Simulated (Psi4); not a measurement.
**[GeH3]− (SMILES [GeH3-]): CEPA(0)/pcseg-1**

Aim: the energy difference between two shapes of [GeH3]− at CEPA(0)/pcseg-1, from 2 runs. 

Program for the calculation: Psi4 1.11.

1 further run of the same task is left out (set aside as unsound or not needed).

## (1) The molecule

[GeH3]− has 4 atoms, charge -1, and is taken as a singlet. SMILES: `[GeH3-]`. Geometry: a GFN2-xTB relaxation, a rough one for these elements and not checked as a minimum.

Bond lengths: Ge1–H2 1.750 Å, Ge1–H3 1.752 Å, Ge1–H4 1.758 Å. Angles: H2–Ge1–H3 89.2°, H2–Ge1–H4 89.5°, H3–Ge1–H4 89.4°.

## (2) The energy at CEPA(0)/pcseg-1

The input, geh3.xyz:

```xyz
4
GeH3
Ge     0.468920    -0.274960    -0.542070
H      0.935040     0.154290     1.089240
H     -0.940860    -1.090590     0.102250
H     -0.463100     1.211260    -0.649430
```

The input, job.py:

```python
import psi4

psi4.set_memory(1600000000)
psi4.set_num_threads(1)
psi4.set_output_file('psi4.out', False)

with open('geh3.xyz') as f:
    atoms = ''.join(f.readlines()[2:])
molecule = psi4.geometry('-1 1\n' + atoms + 'symmetry c1')

options = {'basis': 'pcseg-1', 'scf_type': 'pk'}
psi4.set_options(options)

result, w = psi4.energy("cepa(0)", return_wfn=True)
print(f'total energy {result:.8f} hartree = {result * 27.211386:.5f} eV')
for k, v in sorted(psi4.core.scalar_variables().items()):
    print(f'{k:45s} {v:18.10f}')
```

On the command line:

```bash
$ python job.py
```

psi4.out:

```text
[...]
  Running in c1 symmetry.
[...]
  Nuclear repulsion =   29.622714488770853
[...]
  Multiplicity = 1
[...]
  Nalpha       = 18
  Nbeta        = 18
[...]
    Number of basis functions: 42
[...]
   @RHF iter   1: -2075.81486673486552   -3.79623e+00   2.77116e-02 DIIS/ADIIS
[...]
   @RHF iter  10: -2076.79166472282031   -9.09495e-12   5.88995e-09 DIIS
[...]
    Orbital Energies [Eh]
    ---------------------
    Doubly Occupied:
       1A   -404.917450     2A    -51.856424     3A    -45.981988
       4A    -45.981982     5A    -45.981420     6A     -6.934495
       7A     -4.931780     8A     -4.931771     9A     -4.928464
      10A     -1.405590    11A     -1.405580    12A     -1.401453
      13A     -1.401434    14A     -1.398596    15A     -0.431831
      16A     -0.183147    17A     -0.182837    18A     -0.092350
[...]
  @RHF Final Energy: -2076.79166472282031
   => Energetics <=
    Nuclear Repulsion Energy =             29.6227144887708533
    One-Electron Energy =               -2964.1315741003982112
    Two-Electron Energy =                 857.7171948888071711
    Total Energy =                      -2076.7916647228203146
[...]
 Multipole Moments:
 ------------------------------------------------------------------------------------
     Multipole            Electronic (a.u.)      Nuclear  (a.u.)        Total (a.u.)
 ------------------------------------------------------------------------------------
 L = 1.  Multiply by 2.5417464519 to convert [e a0] to [Debye]
 Dipole X            :          2.4237489           -1.9196001            0.5041488
 Dipole Y            :         -1.4249459            1.1255934           -0.2993526
 Dipole Z            :         -2.7920208            2.2190413           -0.5729795
 Magnitude           :                                                    0.8198070
[...]
      * SCS-MP2 total energy:                -2076.929408884495
[...]
      * MP2 total energy:                    -2076.923151670264
[...]
```

The script printed:

```text
total energy -2076.95765272 hartree = -56516.89639 eV
CEPA(0) CORRELATION ENERGY                         -0.1659879934
CEPA(0) DOUBLES ENERGY                             -0.1659879922
CEPA(0) OPPOSITE-SPIN CORRELATION ENERGY           -0.1415615438
CEPA(0) SAME-SPIN CORRELATION ENERGY               -0.0244264484
CEPA(0) SINGLES ENERGY                              0.0000000000
CEPA(0) TOTAL ENERGY                            -2076.9576527162
CURRENT CORRELATION ENERGY                         -0.1659879934
CURRENT ENERGY                                  -2076.9576527162
CURRENT REFERENCE ENERGY                        -2076.7916647228
DD SOLVATION ENERGY                                 0.0000000000
HF KINETIC ENERGY                                2077.7985542059
HF POTENTIAL ENERGY                             -4154.5902189287
HF TOTAL ENERGY                                 -2076.7916647228
HF VIRIAL RATIO                                     1.9995154056
LCCSD CORRELATION ENERGY                           -0.1659879934
LCCSD DOUBLES ENERGY                               -0.1659879922
LCCSD OPPOSITE-SPIN CORRELATION ENERGY             -0.1415615438
LCCSD SAME-SPIN CORRELATION ENERGY                 -0.0244264484
LCCSD SINGLES ENERGY                                0.0000000000
LCCSD TOTAL ENERGY                              -2076.9576527162
MP2 CORRELATION ENERGY                             -0.1314869474
MP2 DOUBLES ENERGY                                 -0.1314869474
MP2 OPPOSITE-SPIN CORRELATION ENERGY               -0.1083636683
MP2 SAME-SPIN CORRELATION ENERGY                   -0.0231232791
MP2 SINGLES ENERGY                                  0.0000000000
MP2 TOTAL ENERGY                                -2076.9231516703
NUCLEAR REPULSION ENERGY                           29.6227144888
ONE-ELECTRON ENERGY                             -2964.1315741004
PCM POLARIZATION ENERGY                             0.0000000000
PE ENERGY                                           0.0000000000
SCF ITERATION ENERGY                            -2076.7916647228
SCF ITERATIONS                                     10.0000000000
SCF TOTAL ENERGY                                -2076.7916647228
TWO-ELECTRON ENERGY                               857.7171948888
```

Wall time 4.2 s (1 thread of Intel Xeon Platinum 8375C at 2.90GHz (Ice Lake), shared host); peak memory 0.21 GiB.

## (3) The distorted shape at the same level

The input, job.json:

```json
{
 "schema_name": "qcschema_input",
 "schema_version": 1,
 "molecule": {
  "schema_name": "qcschema_molecule",
  "schema_version": 2,
  "symbols": ["Ge", "H", "H", "H"],
  "geometry": [0.82800618, -0.49024976, -1.06656142, 1.6474519, 0.25554577, 2.01927063, -1.77107967, -2.03523882, 0.17062148, -0.86393554, 2.25728919, -1.24791655],
  "molecular_charge": -1,
  "molecular_multiplicity": 1,
  "fix_symmetry": "c1"
 },
 "driver": "energy",
 "model": {
  "method": "cepa(0)",
  "basis": "pcseg-1"
 },
 "keywords": {
  "scf_type": "pk"
 }
}
```

On the command line:

```bash
$ psi4 --qcschema job.json -n 1 --memory 1600MB
```

stdout:

```text
[...]
  Running in c1 symmetry.
[...]
  Nuclear repulsion =   30.113420193595719
[...]
  Multiplicity = 1
[...]
  Nalpha       = 18
  Nbeta        = 18
[...]
    Number of basis functions: 42
[...]
   @RHF iter   1: -2075.83473144935806   -3.77044e+00   2.76165e-02 DIIS/ADIIS
[...]
   @RHF iter  10: -2076.79489737678978   -1.00044e-11   8.13896e-09 DIIS
[...]
    Orbital Energies [Eh]
    ---------------------
    Doubly Occupied:
       1A   -404.911314     2A    -51.850637     3A    -45.976224
       4A    -45.976174     5A    -45.975630     6A     -6.929143
       7A     -4.926606     8A     -4.926520     9A     -4.923226
      10A     -1.400510    11A     -1.400465    12A     -1.396293
      13A     -1.396243    14A     -1.393328    15A     -0.435856
      16A     -0.188198    17A     -0.179960    18A     -0.090169
[...]
  @RHF Final Energy: -2076.79489737678978
   => Energetics <=
    Nuclear Repulsion Energy =             30.1134201935957186
    One-Electron Energy =               -2965.2636439881302977
    Two-Electron Energy =                 858.3553264177447772
    Total Energy =                      -2076.7948973767897769
[...]
 Multipole Moments:
 ------------------------------------------------------------------------------------
     Multipole            Electronic (a.u.)      Nuclear  (a.u.)        Total (a.u.)
 ------------------------------------------------------------------------------------
 L = 1.  Multiply by 2.5417464519 to convert [e a0] to [Debye]
 Dipole X            :          2.3166515           -1.8800983            0.4365532
 Dipole Y            :         -1.2826996            1.0551619           -0.2275376
 Dipole Z            :         -2.8123232            2.2429912           -0.5693320
 Magnitude           :                                                    0.7526559
[...]
      * SCS-MP2 total energy:                -2076.932800092643
[...]
      * MP2 total energy:                    -2076.926739108993
[...]
```

The result, in JSON:

```text
{
 "driver": "energy",
 "model": {
  "method": "cepa(0)",
  "basis": "pcseg-1"
 },
 "success": true,
 "return_result": -2076.9606096980515,
 "properties": {
  "calcinfo_nbasis": 42,
  "calcinfo_nmo": 42,
  "calcinfo_nalpha": 18,
  "calcinfo_nbeta": 18,
  "calcinfo_natom": 4,
  "nuclear_repulsion_energy": 30.11342019359572,
  "return_energy": -2076.9606096980515,
  "scf_one_electron_energy": -2965.2636439881303,
  "scf_two_electron_energy": 858.3553264177448,
  "scf_dipole_moment": [0.43655317761823653, -0.22753764225482942, -0.5693319734623286],
  "scf_total_energy": -2076.79489737679,
  "scf_iterations": 10,
  "mp2_same_spin_correlation_energy": -0.023431572451618254,
  "mp2_opposite_spin_correlation_energy": -0.10841015975168997,
  "mp2_singles_energy": 0.0,
  "mp2_doubles_energy": -0.13184173220330822,
  "mp2_correlation_energy": -0.13184173220330822,
  "mp2_total_energy": -2076.926739108993
 }
}
```

Wall time 3.6 s (1 thread of Intel Xeon Platinum 8375C at 2.90GHz (Ice Lake), shared host); peak memory 0.21 GiB.

## (4) What came out

At CEPA(0)/pcseg-1:

| quantity | value |
| --- | --- |
| first shape: total energy | -2076.95765 Eh |
| first shape: HOMO energy (Hartree–Fock orbitals) | -2.51 eV |
| first shape: LUMO energy (Hartree–Fock orbitals) | 9.11 eV |
| first shape: HOMO–LUMO gap (to an unbound level, set by the basis) | 11.63 eV |
| first shape: correlation energy | -166.0 mEh |
| distorted shape: total energy | -2076.96061 Eh |
| distorted shape: HOMO energy (Hartree–Fock orbitals) | -2.45 eV |
| distorted shape: LUMO energy (Hartree–Fock orbitals) | 9.17 eV |
| distorted shape: HOMO–LUMO gap (to an unbound level, set by the basis) | 11.62 eV |
| distorted shape: correlation energy | -165.7 mEh |
| energy change with the atoms displaced | -0.080 eV |

What this shows: With the atoms displaced the energy falls by 0.08 eV (7.8 kJ/mol). The first shape isn't relaxed at this level, so the change isn't measured from a minimum.
